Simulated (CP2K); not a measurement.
# BBrCl2 (bromodichloroborane) at HF/cc-pVDZ

Aim: the vertical ionisation energy of BBrCl2 (bromodichloroborane) at HF/cc-pVDZ, from 2 runs. 

Program for the calculation: CP2K 2026.2.

3 further runs of the same task are left out: 3 that didn't finish.

### 1 Starting point

The species is BBrCl2 (4 atoms), meant as a singlet with charge 0. SMILES: `ClB(Cl)Br`. The shape is that of a PBE0-D4/def2-TZVP optimisation.

Bond lengths: Cl1–B2 1.735 Å, B2–Cl3 1.735 Å, B2–Br4 1.901 Å. Angles: Cl1–B2–Cl3 120.1°, Cl1–B2–Br4 119.9°, Cl3–B2–Br4 119.9°.

### 2 A single-point energy at HF/cc-pVDZ

File molecule.xyz:

```xyz
4

Cl     0.582100     0.666000     1.510800
B      0.037200    -0.038100     0.022100
Cl     0.444300    -1.679200    -0.365600
Br    -1.008100     0.991100    -1.187600
```

File run.inp:

```
&force_eval
  method Quickstep
  &dft
    basis_set_file_name ./cc_pvdz.basis
    potential_file_name POTENTIAL
    charge 0
    multiplicity 1
    ! Quickstep
    &qs
      method GAPW
      eps_default 1.0E-10
    &end
    ! plane-wave cutoff in Ry
    &mgrid
      cutoff 280
      rel_cutoff 50
      ngrids 4
    &end
    &poisson
      periodic NONE
      poisson_solver MULTIPOLE
    &end
    &scf
      scf_guess ATOMIC
      eps_scf 1.0E-07
      max_scf 80
      added_mos 5
      &diagonalization
        algorithm STANDARD
      &end
      &mixing
        method DIRECT_P_MIXING
        alpha 0.4
      &end
    &end
    &xc
      &xc_functional NONE
      &end
      &hf
        fraction 1
        &screening
          eps_schwarz 1.0E-10
          screen_on_initial_p F
        &end
        &interaction_potential
          potential_type COULOMB
        &end
        &memory
          max_memory 1050
        &end
      &end
    &end
    ! extra output
    &print
      &moments
        periodic F
        reference COM
        max_moment 1
      &end
      &mo ON
        energies T
        occupation_numbers T
        ndigits 6
        &each
          qs_scf 0
        &end
        add_last NUMERIC
      &end
      &lowdin ON
      &end
      &hirshfeld OFF
      &end
    &end
  &end
  &subsys
    ! box in angstrom
    &cell
      abc [angstrom] 8.6 9.7 9.7
      periodic NONE
    &end
    &topology
      coord_file_name molecule.xyz
      coord_file_format XYZ
      &center_coordinates
      &end
    &end
    &kind Cl
      basis_set cc-pVDZ
      potential ALL
      lebedev_grid 194
      radial_grid 100
    &end
    &kind B
      basis_set cc-pVDZ
      potential ALL
      lebedev_grid 194
      radial_grid 100
    &end
    &kind Br
      basis_set cc-pVDZ
      potential ALL
      lebedev_grid 194
      radial_grid 100
    &end
  &end
&end

&global
  project_name run
  run_type ENERGY
  print_level MEDIUM
&end
```

Command:

```console
$ OMP_NUM_THREADS=1 cp2k.psmp -i run.inp -o run.out
```

What it wrote:

```text
CP2K| version string:                                       CP2K version 2026.2
[...]
 GLOBAL| Method name                                                        CP2K
[...]
 GLOBAL| Run type                                                         ENERGY
[...]
 DFT| Spin restricted Kohn-Sham (RKS) calculation                            RKS
 DFT| Multiplicity                                                             1
[...]
 DFT| Charge                                                                   0
[...]
 QS| Method:                                                                GAPW
[...]
 QS| Density cutoff [a.u.]:                                                140.0
[...]
 QS| Relative density cutoff [a.u.]:                                        25.0
[...]
                             - Atoms:                                          4
[...]
                             - Spherical basis functions:                     77
[...]
 Number of electrons:                                                         74
[...]
     1 P_Mix/Diag. 0.40E+00   27.7     0.84342535     -3516.9309563378 -3.52E+03
[...]
    16 DIIS/Diag.  0.58E-07    0.2     0.00000007     -3516.1998865283  9.09E-13
  *** SCF run converged in    16 steps ***
[...]
  Overlap energy of the core charge distribution:               0.00000485890783
  Self energy of the core charge distribution:              -1105.06943044822697
  Core Hamiltonian energy:                                  -2613.28938355818627
  Hartree energy:                                             149.71609602343952
  Exchange-correlation energy:                                  0.00000000000000
  Hartree-Fock Exchange energy:                              -148.71287787438990
[...]
                     Mulliken Population Analysis
 #  Atom  Element  Kind  Atomic population                           Net charge
       1     Cl       1         17.098368                             -0.098368
       2     B        2          4.697256                              0.302744
       3     Cl       1         17.097936                             -0.097936
       4     Br       3         35.106441                             -0.106441
 # Total charge                             74.000000                 -0.000000
[...]
  Dipole moment [Debye]
    X=  0.3463087E-01 Y= -0.3887594E-01 Z=  0.4050859E-01  Total=      0.0659665
 ENERGY| Total FORCE_EVAL ( QS ) energy [hartree]          -3516.199886528295337
[...]
```

Run time: 32 s. Hardware: 1 thread of Arm Neoverse V2, shared host; peak memory 0.46 GiB.

### 3 The doublet cation

File molecule.inp:

```
&GLOBAL
  PROJECT molecule
  RUN_TYPE ENERGY
  PRINT_LEVEL MEDIUM
&END GLOBAL

&FORCE_EVAL
  METHOD Quickstep
  &DFT
    BASIS_SET_FILE_NAME ./cc_pvdz.basis
    POTENTIAL_FILE_NAME POTENTIAL
    CHARGE 1
    MULTIPLICITY 2
    UNRESTRICTED_KOHN_SHAM T
    &QS
      METHOD GAPW
      EPS_DEFAULT 1.0E-10
    &END QS
    ! plane-wave cutoff in Ry
    &MGRID
      CUTOFF 280
      REL_CUTOFF 50
      NGRIDS 4
    &END MGRID
    ! no periodic images
    &POISSON
      PERIODIC NONE
      POISSON_SOLVER MULTIPOLE
    &END POISSON
    &SCF
      SCF_GUESS ATOMIC
      EPS_SCF 1.0E-06
      MAX_SCF 40
      &OT ON
        MINIMIZER DIIS
        PRECONDITIONER FULL_ALL
      &END OT
      &OUTER_SCF
        EPS_SCF 1.0E-06
        MAX_SCF 10
      &END OUTER_SCF
    &END SCF
    ! functional
    &XC
      &XC_FUNCTIONAL NONE
      &END XC_FUNCTIONAL
      &HF
        FRACTION 1
        &SCREENING
          EPS_SCHWARZ 1.0E-10
          SCREEN_ON_INITIAL_P F
        &END SCREENING
        &INTERACTION_POTENTIAL
          POTENTIAL_TYPE COULOMB
        &END INTERACTION_POTENTIAL
        &MEMORY
          MAX_MEMORY 1050
        &END MEMORY
      &END HF
    &END XC
    ! extra output
    &PRINT
      &MOMENTS
        PERIODIC F
        REFERENCE COM
        MAX_MOMENT 1
      &END MOMENTS
      &MO_CUBES
        NLUMO 3
        NHOMO -1
        WRITE_CUBE F
      &END MO_CUBES
      &LOWDIN ON
      &END LOWDIN
      &HIRSHFELD OFF
      &END HIRSHFELD
    &END PRINT
  &END DFT
  ! atoms, cell and kinds
  &SUBSYS
    &CELL
      ABC [angstrom] 8.6 9.7 9.7
      PERIODIC NONE
    &END CELL
    &COORD
      Cl     0.582100     0.666000     1.510800
      B      0.037200    -0.038100     0.022100
      Cl     0.444300    -1.679200    -0.365600
      Br    -1.008100     0.991100    -1.187600
    &END COORD
    &TOPOLOGY
      &CENTER_COORDINATES
      &END CENTER_COORDINATES
    &END TOPOLOGY
    &KIND Cl
      BASIS_SET cc-pVDZ
      POTENTIAL ALL
      LEBEDEV_GRID 194
      RADIAL_GRID 100
    &END KIND
    &KIND B
      BASIS_SET cc-pVDZ
      POTENTIAL ALL
      LEBEDEV_GRID 194
      RADIAL_GRID 100
    &END KIND
    &KIND Br
      BASIS_SET cc-pVDZ
      POTENTIAL ALL
      LEBEDEV_GRID 194
      RADIAL_GRID 100
    &END KIND
  &END SUBSYS
&END FORCE_EVAL
```

Command:

```console
$ OMP_NUM_THREADS=1 cp2k.psmp -i molecule.inp > molecule.out 2>&1
```

What it wrote:

```text
CP2K| version string:                                       CP2K version 2026.2
[...]
 GLOBAL| Method name                                                        CP2K
[...]
 GLOBAL| Run type                                                         ENERGY
[...]
 DFT| Spin unrestricted (spin-polarized) Kohn-Sham calculation               UKS
 DFT| Multiplicity                                                             2
[...]
 DFT| Charge                                                                   1
[...]
 QS| Method:                                                                GAPW
[...]
 QS| Density cutoff [a.u.]:                                                140.0
[...]
 QS| Relative density cutoff [a.u.]:                                        25.0
[...]
                             - Atoms:                                          4
[...]
                             - Spherical basis functions:                     77
[...]
 Number of electrons:                                                         37
[...]
     1 OT DIIS     0.15E+00   28.1     0.35277494     -3372.7433054335 -3.37E+03
[...]
    29 OT DIIS     0.15E+00    0.4     0.00000085     -3515.8163167328  5.18E-09
  *** SCF run converged in    29 steps ***
[...]
  Overlap energy of the core charge distribution:               0.00000485890783
  Self energy of the core charge distribution:              -1105.06943044822697
  Core Hamiltonian energy:                                  -2613.57670293329784
  Hartree energy:                                             150.10816319924635
  Exchange-correlation energy:                                  0.00000000000000
  Hartree-Fock Exchange energy:                              -148.40409660937610
[...]
                     Mulliken Population Analysis
 #  Atom  Element  Kind  Atomic population (alpha,beta) Net charge  Spin moment
       1     Cl       1         8.493931     8.457239     0.048830     0.036692
       2     B        2         2.318389     2.394088     0.287522    -0.075699
       3     Cl       1         8.494030     8.457236     0.048733     0.036794
       4     Br       3        17.693649    16.691436     0.614915     1.002213
 # Total charge and spin       37.000000    36.000000     1.000000     1.000000
[...]
  Dipole moment [Debye]
    X= -0.1523787E+01 Y=  0.1487530E+01 Z= -0.1742212E+01  Total=      2.7513587
[...]
 HOMO - LUMO gap [eV] :    8.615937
 ENERGY| Total FORCE_EVAL ( QS ) energy [hartree]          -3515.816316732819359
[...]
```

Wall time 57 s (1 thread of Arm Neoverse V2, shared host); peak memory 0.49 GiB.

### 4 Outcome

At HF/cc-pVDZ:

| quantity | value |
| --- | --- |
| singlet BBrCl2: total energy | -3516.19989 Eh |
| singlet BBrCl2: dipole moment | 0.07 D |
| singlet BBrCl2: HOMO energy | -11.61 eV |
| singlet BBrCl2: LUMO energy | 2.16 eV |
| singlet BBrCl2: HOMO–LUMO gap | 13.77 eV |
| doublet cation: total energy | -3515.81632 Eh |
| doublet cation: HOMO energy (highest over α and β) | -17.85 eV |
| doublet cation: LUMO energy (lowest over α and β) | -9.23 eV |
| doublet cation: ⟨S²⟩ | 0.758 |
| vertical ionisation energy (to the doublet cation) | 10.437 eV |

**Reading.** Removing an electron at fixed nuclei costs 10.44 eV (241 kcal/mol). −ε(HOMO) before ionisation, 11.61 eV, is 1.17 eV above this ionisation energy.
